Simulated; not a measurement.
# Sr2MgC4: from a guess to a relaxed structure, part 3 of 3

Aim: relax a trial structure of Sr2MgC4 and see where it ends.

DFT PBE+D3(BJ), scalar-relativistic, plane waves, PAW. The steps go on from the part before.

### 5 Final relaxation

The end of the coarse run is made exact in the group found at a tolerance of 0.06 Å and reduced to its primitive cell.

input.yaml reads:

```yaml
crystal:
  lattice:
    - [3.7640324268, 0.0, 0.0]
    - [-1.8820162134, 3.2597477023, 0.0]
    - [0.0, 0.0, 9.331327968]
  atoms:
    - { symbol: Sr, position: [0.0, 0.0, 0.99671068] }
    - { symbol: Sr, position: [0.0, 0.0, 0.6300027662] }
    - { symbol: Mg, position: [0.6666666667, 0.3333333333, 0.3558160305] }
    - { symbol: C, position: [0.6666666667, 0.3333333333, 0.1355672302], spin: 0.78 }
    - { symbol: C, position: [0.6666666667, 0.3333333333, 0.785619492], spin: 0.78 }
    - { symbol: C, position: [0.3333333333, 0.6666666667, 0.2533592928] }
    - { symbol: C, position: [0.3333333333, 0.6666666667, 0.3992073583] }
basis:
  ecutwfc: 420
kpoints:
  mp_grid: { grid: [12, 12, 4] }
hamiltonian:
  xc: pbe
  dispersion: d3bj
scf:
  occupations: { method: gaussian, width: 0.1 }
output:
  forces: true
  stress: true
  eigenvalues: true
  populations: true
  write_density: true
  write_potential: true
  elf: true
  volumetric_format: npy
magnetization:
  spin_polarized: true
relax:
  adjacent_minimum: "off"
  f_tol: 0.01
  max_steps: 80
  cell: { stress_tol: 0.05 }
```

The run is started by

```console
> dft run input.yaml --threads 1 --pin off --max-ram 2560MiB --backend cpu --events-out ev --progress --plain --runs-dir out
```

Standard output:

```text
Warning: RAYON_NUM_THREADS=1 ignored (pool sized by the plan → 1); use --threads N
Engine: dft, x86_64-unknown-linux-gnu
Pseudopotentials: kind: paw
Pseudopotential: Sr, paw, valence charge 10, recommended cutoff 420 eV (normal), Sr.paw
Pseudopotential: Mg, paw, valence charge 10, recommended cutoff 420 eV (normal), Mg.paw
Pseudopotential: C, paw, valence charge 4, recommended cutoff 420 eV (normal), C.paw
Functional definition: PBE
  parameter kappa = 0.804
  parameter beta = 0.06672455060314922
  exchange = pbe_x(kappa = kappa, mu = beta*pi^2/3)
  correlation = pbe_c(beta = beta)
Crystal: 7 atoms, lattice volume = 114.493 Å³
Basis set: ecut = 420 eV, 2251 PW (Γ), exchange–correlation on 54×54×128 points (8 copies of the dense FFT grid, shifted against one another)
Bands: 31, of which v1, the nominal top of the filled ones, is band 23 counted from 1 (22 counted from 0)
Symmetry: 6 space group operations
Space group: P3m1 (ITA 156), of the structure as read, at distance tolerance 4.9e-5 Å
Magnetic group: BNS 156.49 (UNI 1279), of the structure as read, at distance tolerance 4.9e-5 Å
k-points: 69 of 576 (time reversal used)
Non-local potential: Sr, projectors of the file, l = 0: 3, l = 1: 2, l = 2: 2
Non-local potential: Mg, projectors of the file, l = 0: 3, l = 1: 2, l = 2: 1
Non-local potential: C, projectors of the file, l = 0: 2, l = 1: 2, l = 2: 1
PAW form: soft (Blöchl's): semilocal exchange-correlation on the pseudo side does not see the compensation charge
PAW one-centre angular grid: Sr, 110 points (default); XC on 64 Gauss nodes
PAW one-centre angular grid: Mg, 110 points (default); XC on 64 Gauss nodes
PAW one-centre angular grid: C, 110 points (default); XC on 64 Gauss nodes
Initial density: superposition of atomic densities (chi_scale 0.1, normalization cell, long waves 1 % of neutral atoms (reshape's long-wave potential 1.01 eV rms, cloud 2.71 Å wide))
Starting moments: Σ|m| = 1.56 μB on 2 of 7 sites
Initial wavefunctions: pseudopotential atomic-orbital guess
Functional: x = pbe(κ = 0.804, μ = 0.2195149727645171), c = pbe(β = 0.06672455060314922)
SCF iter   1: F=—  HF=-10017.921180 eV  |F-HF|=—  |Δ(HF+E_count)|=         —  Δρ=5.67e-2 (↑4.44e-2 ↓5.67e-2)  dr2=7.47e1  dr2_m=1.19e-1  M=0.971 μB ∫|m|=1.213 μB  β_m=0.30  ethr=3.10e-3  ⟨swp⟩=11.8  Hψ=27282  notcnv=0
preconditioner: auto → Kerker (q_TF=auto, 2.344 Å⁻¹)  [metal: Δε(μ)=0.009 eV  Ē_g=12.467 eV  σ=0.100 eV  W_gap=0.05  n_scr=24 (ndim 8)  ℏωp=20.2 eV  f_vac=0.000  D(μ)=6.69/eV (n_scr^D=50)]
spin=Collinear: Kerker preconditioning applied to the charge; magnetization (m = ρ↑ − ρ↓) channel mixes plain (no charge-response kernel on spin).
SCF iter   2: F=—  HF=-10013.493462 eV  |F-HF|=—  |Δ(HF+E_count)|=    4.43e0  Δρ=3.56e-2 (↑2.77e-2 ↓3.56e-2)  dr2=4.45e1  dr2_m=8.08e-2  M=1.445 μB ∫|m|=1.602 μB  β_m=0.30  ethr=3.10e-3  ⟨swp⟩=3.0  Hψ=8269  notcnv=0  defer=335
SCF iter   3: F=—  HF=-10011.648820 eV  |F-HF|=—  |Δ(HF+E_count)|=    1.84e0  Δρ=4.85e-2 (↑4.85e-2 ↓4.81e-2)  dr2=2.67e1  dr2_m=5.06e-2  M=1.033 μB ∫|m|=1.073 μB  β_m=0.30  ethr=3.10e-3  ⟨swp⟩=4.7  Hψ=10238  notcnv=0  defer=233
SCF iter   4: F=—  HF=-10011.804576 eV  |F-HF|=—  |Δ(HF+E_count)|=   1.56e-1  Δρ=3.35e-2 (↑2.53e-2 ↓3.35e-2)  dr2=3.68e1  dr2_m=4.04e-2  M=1.337 μB ∫|m|=1.436 μB  β_m=0.30  ethr=3.10e-3  ⟨swp⟩=3.5  Hψ=8569  notcnv=0  defer=281
SCF iter   5: F=—  HF=-10009.610574 eV  |F-HF|=—  |Δ(HF+E_count)|=    2.19e0  Δρ=2.28e-2 (↑2.21e-2 ↓2.28e-2)  dr2=1.59e1  dr2_m=2.22e-2  M=1.730 μB ∫|m|=1.809 μB  β_m=1.00  ethr=3.10e-3  ⟨swp⟩=3.1  Hψ=8400  notcnv=0  defer=226
SCF iter   6: F=—  HF=-10008.931015 eV  |F-HF|=—  |Δ(HF+E_count)|=   6.80e-1  Δρ=1.33e-2 (↑9.44e-3 ↓1.33e-2)  dr2=3.12e-1  dr2_m=8.45e-2  M=1.347 μB ∫|m|=1.524 μB  β_m=0.30  ethr=3.10e-3  ⟨swp⟩=3.1  Hψ=6727  notcnv=0  defer=224
SCF iter   7: F=—  HF=-10008.970480 eV  |F-HF|=—  |Δ(HF+E_count)|=   3.95e-2  Δρ=1.38e-2 (↑1.38e-2 ↓7.38e-3)  dr2=4.05e-1  dr2_m=1.02e-1  M=1.797 μB ∫|m|=1.948 μB  β_m=0.30  ethr=6.79e-4  ⟨swp⟩=1.9  Hψ=5813  notcnv=0  defer=223
SCF iter   8: F=—  HF=-10009.022750 eV  |F-HF|=—  |Δ(HF+E_count)|=   5.23e-2  Δρ=1.24e-2 (↑9.95e-3 ↓1.24e-2)  dr2=1.56e-1  dr2_m=1.24e-1  M=1.837 μB ∫|m|=1.978 μB  β_m=0.30  ethr=6.79e-4  ⟨swp⟩=2.2  Hψ=5029  notcnv=0  defer=216
SCF iter   9: F=—  HF=-10009.091152 eV  |F-HF|=—  |Δ(HF+E_count)|=   6.84e-2  Δρ=1.26e-2 (↑1.26e-2 ↓8.65e-3)  dr2=7.07e-2  dr2_m=1.16e-1  M=2.067 μB ∫|m|=2.198 μB  β_m=0.30  ethr=3.39e-4  ⟨swp⟩=1.6  Hψ=4923  notcnv=0  defer=215
SCF iter  10: F=—  HF=-10009.150076 eV  |F-HF|=—  |Δ(HF+E_count)|=   5.89e-2  Δρ=1.08e-2 (↑8.80e-3 ↓1.08e-2)  dr2=5.36e-2  dr2_m=9.89e-2  M=2.097 μB ∫|m|=2.222 μB  β_m=0.30  ethr=1.54e-4  ⟨swp⟩=1.5  Hψ=5221  notcnv=0  defer=215
SCF iter  11: F=—  HF=-10009.209019 eV  |F-HF|=—  |Δ(HF+E_count)|=   5.89e-2  Δρ=1.12e-2 (↑5.24e-3 ↓1.12e-2)  dr2=1.99e-1  dr2_m=6.97e-2  M=2.112 μB ∫|m|=2.230 μB  β_m=0.30  ethr=1.16e-4  ⟨swp⟩=2.0  Hψ=5593  notcnv=0  defer=217
SCF iter  12: F=—  HF=-10009.232541 eV  |F-HF|=—  |Δ(HF+E_count)|=   2.35e-2  Δρ=8.21e-3 (↑5.23e-3 ↓8.21e-3)  dr2=8.86e-2  dr2_m=4.68e-2  M=2.113 μB ∫|m|=2.227 μB  β_m=0.30  ethr=1.16e-4  ⟨swp⟩=1.5  Hψ=4767  notcnv=0  defer=217
SCF iter  13: F=—  HF=-10009.251683 eV  |F-HF|=—  |Δ(HF+E_count)|=   1.91e-2  Δρ=6.73e-3 (↑3.94e-3 ↓6.73e-3)  dr2=7.17e-2  dr2_m=2.95e-2  M=2.107 μB ∫|m|=2.217 μB  β_m=0.30  ethr=1.16e-4  ⟨swp⟩=1.1  Hψ=4626  notcnv=0  defer=216
SCF iter  14: F=—  HF=-10009.265067 eV  |F-HF|=—  |Δ(HF+E_count)|=   1.34e-2  Δρ=5.81e-3 (↑2.95e-3 ↓5.81e-3)  dr2=8.40e-2  dr2_m=1.96e-2  M=2.106 μB ∫|m|=2.210 μB  β_m=0.30  ethr=1.16e-4  ⟨swp⟩=1.0  Hψ=4106  notcnv=0  defer=216
Mixer restart at iter 14: flushing history
spin-set hold released at iteration 14 (site moments contracting): the magnetisation degrees of freedom join the quasi-Newton model from the next iteration; the mixer history was flushed
SCF iter  15: F=—  HF=-10009.269580 eV  |F-HF|=—  |Δ(HF+E_count)|=   4.51e-3  Δρ=3.93e-3 (↑2.88e-3 ↓3.93e-3)  dr2=3.90e-2  dr2_m=1.17e-2  M=2.100 μB ∫|m|=2.200 μB  β_m=0.62  ethr=1.16e-4  ⟨swp⟩=1.2  Hψ=4117  notcnv=0  defer=216
SCF iter  16: F=—  HF=-10009.278824 eV  |F-HF|=—  |Δ(HF+E_count)|=   9.24e-3  Δρ=1.88e-3 (↑7.94e-4 ↓1.88e-3)  dr2=2.83e-2  dr2_m=1.45e-3  M=2.095 μB ∫|m|=2.180 μB  β_m=0.63  ethr=8.47e-5  ⟨swp⟩=2.0  Hψ=4956  notcnv=0  defer=216
SCF iter  17: F=—  HF=-10009.277191 eV  |F-HF|=—  |Δ(HF+E_count)|=   1.63e-3  Δρ=5.98e-4 (↑5.98e-4 ↓4.43e-4)  dr2=5.76e-3  dr2_m=1.92e-4  M=2.087 μB ∫|m|=2.161 μB  β_m=0.81  ethr=6.15e-5  ⟨swp⟩=1.7  Hψ=4824  notcnv=0  defer=216
SCF iter  18: F=—  HF=-10009.276926 eV  |F-HF|=—  |Δ(HF+E_count)|=   2.64e-4  Δρ=4.12e-4 (↑3.54e-4 ↓4.12e-4)  dr2=9.55e-4  dr2_m=5.34e-5  M=2.084 μB ∫|m|=2.152 μB  β_m=0.79  ethr=1.25e-5  ⟨swp⟩=1.3  Hψ=4487  notcnv=0  defer=221
SCF iter  19: F=—  HF=-10009.276882 eV  |F-HF|=—  |Δ(HF+E_count)|=   4.40e-5  Δρ=1.19e-4 (↑9.23e-5 ↓1.19e-4)  dr2=5.78e-5  dr2_m=5.21e-6  M=2.084 μB ∫|m|=2.152 μB  β_m=0.89  ethr=2.08e-6  ⟨swp⟩=2.0  Hψ=5517  notcnv=0  defer=218
SCF iter  20: F=—  HF=-10009.276930 eV  |F-HF|=—  |Δ(HF+E_count)|=   4.82e-5  Δρ=6.47e-5 (↑6.47e-5 ↓5.81e-5)  dr2=3.39e-5  dr2_m=4.44e-7  M=2.084 μB ∫|m|=2.153 μB  β_m=0.81  ethr=1.26e-7  ⟨swp⟩=2.0  Hψ=5611  notcnv=0  defer=218
SCF iter  21: F=—  HF=-10009.276929 eV  |F-HF|=—  |Δ(HF+E_count)|=   9.36e-7  Δρ=2.13e-5 (↑2.13e-5 ↓1.72e-5)  dr2=4.11e-6  dr2_m=1.21e-7  M=2.084 μB ∫|m|=2.154 μB  β_m=0.91  ethr=7.36e-8  ⟨swp⟩=2.0  Hψ=5276  notcnv=0  defer=218
SCF iter  22: F=—  HF=-10009.276930 eV  |F-HF|=—  |Δ(HF+E_count)|=   7.17e-7  Δρ=7.89e-6 (↑6.47e-6 ↓7.89e-6)  dr2=4.89e-7  dr2_m=1.74e-8  M=2.084 μB ∫|m|=2.154 μB  β_m=0.95  ethr=8.93e-9  ⟨swp⟩=2.0  Hψ=4921  notcnv=0  defer=218
SCF iter  23: F=-10009.276930 eV  HF=-10009.276930 eV  |F-HF|=2.49e-8  |Δ(HF+E_count)|=   1.06e-7  Δρ=2.05e-6 (↑1.57e-6 ↓2.05e-6)  dr2=4.69e-8  dr2_m=4.71e-10  M=2.084 μB ∫|m|=2.154 μB  ethr=2.17e-10  ⟨swp⟩=17.7  Hψ=38017  notcnv=0
SCF 1 converged in 23 iterations: F = -10009.276930 eV  dr2 = 4.69e-8
relax step   1: F+E_penalty+E_count = -10009.27693023 eV  Δ(F+E_penalty+E_count) = +0.000e0 eV  max|allowed force component| = 4.025e-2 eV/Å  Δτ_max = 0.0000 Å  P = +0.144 GPa  Ω = 114.493 Å³  (23 SCF iters, dr2 threshold 1.00e-7 eV, accepted)
[... from here on, the SCF cycles and remarks between the steps are left out ...]
relax step   2: F+E_penalty+E_count = -10009.27366816 eV  Δ(F+E_penalty+E_count) = +3.262e-3 eV  max|allowed force component| = 1.761e-1 eV/Å  Δτ_max = 0.0325 Å  P = +0.058 GPa  Ω = 114.620 Å³  energy of the carried Pulay correction = -1.339e-4 eV  (9 SCF iters, dr2 threshold 1.40e-7 eV, rejected (line search))
relax step   3: F+E_penalty+E_count = -10009.27726835 eV  Δ(F+E_penalty+E_count) = -3.381e-4 eV  max|allowed force component| = 1.959e-2 eV/Å  Δτ_max = 0.0054 Å  P = +0.118 GPa  Ω = 114.553 Å³  energy of the carried Pulay correction = -6.293e-5 eV  (13 SCF iters, accepted)
relax step   4: F+E_penalty+E_count = -10009.27693691 eV  Δ(F+E_penalty+E_count) = +3.314e-4 eV  max|allowed force component| = 8.756e-2 eV/Å  Δτ_max = 0.0044 Å  P = +0.096 GPa  Ω = 114.662 Å³  energy of the carried Pulay correction = -1.783e-4 eV  (9 SCF iters, dr2 threshold 5.01e-8 eV, rejected (line search))
relax step   5: F+E_penalty+E_count = -10009.27719718 eV  Δ(F+E_penalty+E_count) = +7.117e-5 eV  max|allowed force component| = 7.527e-3 eV/Å  Δτ_max = 0.0007 Å  P = +0.046 GPa  Ω = 114.719 Å³  energy of the carried Pulay correction = -2.380e-4 eV  (12 SCF iters, accepted)
relax step   6: F+E_penalty+E_count = -10009.27714533 eV  Δ(F+E_penalty+E_count) = +5.185e-5 eV  max|allowed force component| = 1.151e-2 eV/Å  Δτ_max = 0.0018 Å  P = +0.018 GPa  Ω = 114.765 Å³  energy of the carried Pulay correction = -2.870e-4 eV  (8 SCF iters, dr2 threshold 8.54e-9 eV, rejected (line search))
relax step   7: F+E_penalty+E_count = -10009.27716333 eV  Δ(F+E_penalty+E_count) = +3.385e-5 eV  max|allowed force component| = 2.985e-3 eV/Å  Δτ_max = 0.0005 Å  P = +0.022 GPa  Ω = 114.770 Å³  energy of the carried Pulay correction = -2.917e-4 eV  (10 SCF iters, accepted)
relax step   8: F+E_penalty+E_count = -10009.27742318 eV  Δ(F+E_penalty+E_count) = -2.598e-4 eV  max|allowed force component| = 2.992e-3 eV/Å  Δτ_max = 0.0000 Å  P = +0.025 GPa  Ω = 114.770 Å³  stress off target by 4.10e-2 GPa  SCF on the basis re-selected at this cell (its energy is not comparable with the rows above)  (5 SCF iters)
basis re-selected at this cell: Δ(F+E_penalty+E_count) = -2.598e-4 eV, ΔP = +0.003 GPa vs the last step (what re-selecting the basis moved, of the pressure what is left beyond the Pulay correction that the steps carried, after the strain that the cell walked since its last selection, with what the two solves' SCF thresholds leave and, on support functions, any second-order correction that the steps lacked; it is no measure of the basis error at this ecutwfc). This SCF's stress stands 4.10e-2 GPa from its target on what of the cell is left free (relax.cell.stress_tol is 5.00e-2 GPa) and its largest allowed force component is 2.99e-3 eV/Å (relax.f_tol is 1.00e-2 eV/Å): within both
SCF converged after 5 iterations
Magnetization: 2.0848 μB (24.0424 up, 21.9576 down)
Absolute magnetization: 2.1561 μB (∫|ρ↑−ρ↓|, with the PAW one-centre terms)
Spin contamination: 0.0403 ħ² per cell (⟨S²⟩ above its minimum at these occupations)
Per-site moments (μB) at R_I (Å): [(0.026870086286871098, 1.045073505056877), (0.07319868172150606, 1.078116514103771), (0.005998021413695364, 0.848895567555234), (0.15885979430649305, 0.848895567555234), (1.2889711414160574, 1.078116514103771), (-0.007605190672875119, 0.560657368395591), (0.020091275535728766, 0.560657368395591)]
Free energy (F): -10009.277423 eV
Harris-Foulkes:  -10009.277423 eV  (|F-HF|=7.28e-12)
Internal energy: -10009.268745 eV  (E = F + TS)
E sigma→0 (E₀):  -10009.273084 eV
Entropy (-TS):   -0.008678 eV (-1.240 meV/atom)
Fermi energy:    7.915816 eV
--- Per-component energies (eV) ---
  E_band       = -479.908677
  E_kinetic    = 907.452627
  E_local      = -3443.985759  (includes V_loc(G=0)·N_el)
  E_nonlocal   = 609.366355
  E_hartree    = 1086.208703
  E_xc         = -565.086997
  E_vxc        = -595.906618  (∫ρ·V_xc dr)
  E_paw        = -6074.086415  (= ΣΔE_a)
  E_vpaw       = -129.252733  (= ΣTr[D̂ρ^β])
  E_aug_tail   = 0.000018  (compensation charges beyond the density's cutoff)
  E_ewald      = -2527.593254
  E_disp       = -1.544025  (pairwise vdW)
  E_smearing   = -0.008678  (= −TS)
  E_closure    = -0.000000  (closes the sum)
  Σ components = -10009.277423   (vs F -10009.277423, Δ=0.00e0)
--- Forces (eV/Å), atoms counted from 1 ---
  atom   1  Sr    -0.00000000     0.00000000     0.00299118
  atom   2  Sr     0.00000000     0.00000000    -0.00228421
  atom   3  Mg     0.00000000    -0.00000000    -0.00119900
  atom   4  C     -0.00000000    -0.00000000    -0.00122190
  atom   5  C      0.00000000    -0.00000000    -0.00063896
  atom   6  C      0.00000000    -0.00000000     0.00087586
  atom   7  C      0.00000000     0.00000000     0.00147361
  max |Σ_I F_I| component: 3.40e-6 eV/Å
--- Stress (GPa, compression-positive) ---
        0.040996       0.000000      -0.000000
        0.000000       0.040996       0.000000
       -0.000000       0.000000      -0.005592
  P = ⅓ Tr σ = 0.0255 GPa (0.255 kbar)
--- Band table (eV; the first three rows and the last of 138) ---
  k-point 0 ↑: bands = ["-67.1881", "-33.9478", "-33.9435", "-33.9435", "-26.6611", "-26.1093", "-9.1117", "-8.5117", "-8.5117", "-8.3667", "-7.9575", "-7.9575", "-7.0397", "-1.7920", "-1.2693", "2.1230", "4.3121", "4.3121", "4.6300", "6.3511", "7.1347", "7.1946", "7.1946", "7.5174", "7.5174", "10.8317", "10.8317", "11.2100", "11.5998", "12.5642", "12.5642"]
[... 3 lines left out ...]
--- Relaxed structure (7 steps of the walk, 4 accepted, 1 SCFs on fresh bases) ---
  F+E_penalty+E_count = -10009.27742318 eV   max|allowed force component| = 2.992e-3 eV/Å   (the final SCF, on the basis selected at the relaxed cell)
  cell:  # Å, volume = 114.7699 Å³
    - [3.7702204976106968, 0.0, 4.2095942987288156e-19]
    - [-1.8851102488053484, 3.2651067287996707, -2.1047971493645958e-19]
    - [1.0435910364066398e-18, -5.28014911890066e-32, 9.323174812085954]
  atoms:
    - { symbol: Sr, position: [-9.271761681095908e-17, 5.286776307661908e-18, 0.9961683263229689] }
    - { symbol: Sr, position: [-9.231100288209016e-17, 5.286776307661902e-18, 0.6305684212666431] }
    - { symbol: Mg, position: [0.6666666666666666, 0.3333333333333333, 0.3559456628451333] }
    - { symbol: C, position: [0.6666666666666666, 0.3333333333333333, 0.13521305940290404] }
    - { symbol: C, position: [0.6666666666666666, 0.3333333333333333, 0.7857356604935711] }
    - { symbol: C, position: [0.3333333333333333, 0.6666666666666669, 0.2534338780082651] }
    - { symbol: C, position: [0.3333333333333333, 0.6666666666666669, 0.39921784166051444] }
--- Löwdin populations: 7 sites ---
  site symbol       q [e]    m [muB]
     0     Sr      8.3380    -0.0113
     1     Sr      8.4279     0.0144
     2     Mg      8.4787    -0.0040
     3      C      5.1566     0.2507
     4      C      5.3143     1.7402
     5      C      4.3247    -0.0281
     6      C      5.1918     0.0644
  spilling = 0.016697 (of n_electrons = 46.000000)
```

Wall time 4.7 min (1 thread of Intel Xeon 6975P-C (Granite Rapids), shared host); peak memory 0.74 GiB.

Step by step:

```csv
step,E - E(step 1) (eV/cell),largest force component (eV/Å),pressure (GPa),volume (Å³)
1,0.0000,0.0403,0.14,114.49
2,0.0033,0.1761,0.06,114.62
3,-0.0003,0.0196,0.12,114.55
4,0.0000,0.0876,0.10,114.66
5,-0.0003,0.0075,0.05,114.72
6,-0.0002,0.0115,0.02,114.77
7,-0.0002,0.0030,0.02,114.77
8,-0.0005,0.0030,0.03,114.77
```

Step 1 is the start. Step 8 repeats the geometry before it on a plane-wave basis chosen anew for that cell, so its energy need not be comparable with the rows above. Steps 2, 4, 6 were tried and not accepted.

|  | before | after | change |
| --- | --- | --- | --- |
| a (Å) | 3.764 | 3.770 | +0.2 % |
| b (Å) | 3.764 | 3.770 | +0.2 % |
| c (Å) | 9.331 | 9.323 | -0.1 % |
| volume (Å³/atom) | 16.36 | 16.40 | +0.2 % |
| shortest distance (Å) | 1.361 | 1.359 | -0.1 % |
| space group (0.01 Å) | P3m1 | P3m1 | same |

The run keeps the 6 symmetry operations of the start, so it could not have lowered the symmetry.

Per atom:

| atom | moment in the atom's sphere (μB) | Löwdin electrons |
| --- | --- | --- |
| Sr1 | 0.03 | 8.34 |
| Sr2 | 0.07 | 8.43 |
| Mg3 | 0.01 | 8.48 |
| C4 | 0.16 | 5.16 |
| C5 | 1.29 | 5.31 |
| C6 | -0.01 | 4.32 |
| C7 | 0.02 | 5.19 |

The Löwdin counts miss 0.77 of the 46 electrons, which the atomic orbitals do not span, so they are no charges.

Density in a lattice plane of the grid's cell (edges 3.77 and 9.32 Å, at 0.333 of the third edge), which holds Mg and C.

Values in e/Å³, 12 rows by 6 columns:
```
 0.10  0.14  0.10  0.12  0.17  0.12
 0.13  0.06  0.13  0.65  1.33  0.64
 0.15  0.08  0.16  0.80  1.55  0.79
 0.17  0.30  0.17  0.18  0.27  0.18
 0.14  0.27  0.13  0.06  0.06  0.06
 0.10  0.13  0.10  0.07  0.06  0.07
 0.19  0.26  0.19  0.28  2.91  0.26
 0.15  0.21  0.16  1.38 19.69  1.21
 0.16  0.20  0.17  0.24  0.39  0.23
 0.17  0.11  0.18  0.80  1.70  0.79
 0.15  0.12  0.16  0.66  1.52  0.65
 0.19  0.40  0.18  0.14  0.19  0.14
```
Columns run along the first of these edges and rows up along the second, over one cell in 6 and 12 even steps from the bottom left corner. Atoms in the plane (fractional): Mg at (0.67, 0.36), C at (0.67, 0.14), C at (0.67, 0.79).

ELF in the same plane.

Ten even steps from '0' (0.04) to '9' (0.91):
```
1441001110
0000156752
3002798898
6104894289
3002796588
0110279984
1452036741
1452002310
0000001100
2222211011
6776400002
6776214420
3554023230
2443003310
2443233332
3333589986
3102673277
1000587687
0220279984
1562026630
```
Columns run along the first of these edges and rows up along the second, over one cell in 10 and 20 even steps from the bottom left corner. Atoms in the plane (fractional): Mg at (0.67, 0.36), C at (0.67, 0.14), C at (0.67, 0.79).

Both are smooth fields of the valence electrons: close to the nuclei they are not physical.

Spin density (up less down) in a lattice plane of the grid's cell (edges 3.77 and 9.32 Å, at 0.333 of the third edge), which holds Mg and C.

Values in e/Å³, 12 rows by 6 columns:
```
0.01 0.00 0.01 0.03 0.04 0.03
0.04 0.01 0.04 0.23 0.50 0.23
0.04 0.01 0.04 0.25 0.51 0.25
0.01 0.00 0.01 0.05 0.08 0.05
0.00 0.01 0.00 0.01 0.01 0.01
0.00 0.00 0.00 0.00 0.00 0.00
0.00 0.00 0.00 0.00 0.00 0.00
0.00 0.00 0.00 0.00 0.00 0.00
0.00 0.00 0.00 0.01 0.03 0.01
0.00 0.00 0.00 0.03 0.14 0.03
0.00 0.00 0.00 0.04 0.15 0.04
0.00 0.00 0.00 0.00 0.00 0.00
```
Columns run along the first of these edges and rows up along the second, over one cell in 6 and 12 even steps from the bottom left corner. Atoms in the plane (fractional): Mg at (0.67, 0.36), C at (0.67, 0.14), C at (0.67, 0.79).

Outside the cores ELF peaks at 0.91 beside C, off the lines to its neighbours, 0.9 Å from C; 0.87 on the C–Mg line, 0.7 Å from C; 0.87 on the C–C line, 0.6 Å from C.

### 6 Outcome

The summary covers parts 1 to 3. Changes of volume or cell count from the first structure of part 1.

| quantity | value |
| --- | --- |
| symmetry at the end (tolerance 0.05 Å) | space group P3m1 (No. 156) |
| conventional cell | a = 3.770 Å, b = 3.770 Å, c = 9.323 Å, α = 90.00°, β = 90.00°, γ = 120.00° |
| volume | 16.40 Å³/atom |
| energy over the elements | +1.14 eV/atom |
| gap on the mesh | none (metal) |
| total moment | 2.08 μB/cell |

The space group P3m1 (No. 156) is kept, and the volume per atom shrinks by 2.5 % from the first guess. The formation energy is positive, so the separate elements lie lower. No finished test with a distortion of lower symmetry is shown, so the end may be a saddle point. Other magnetic orders were not searched.
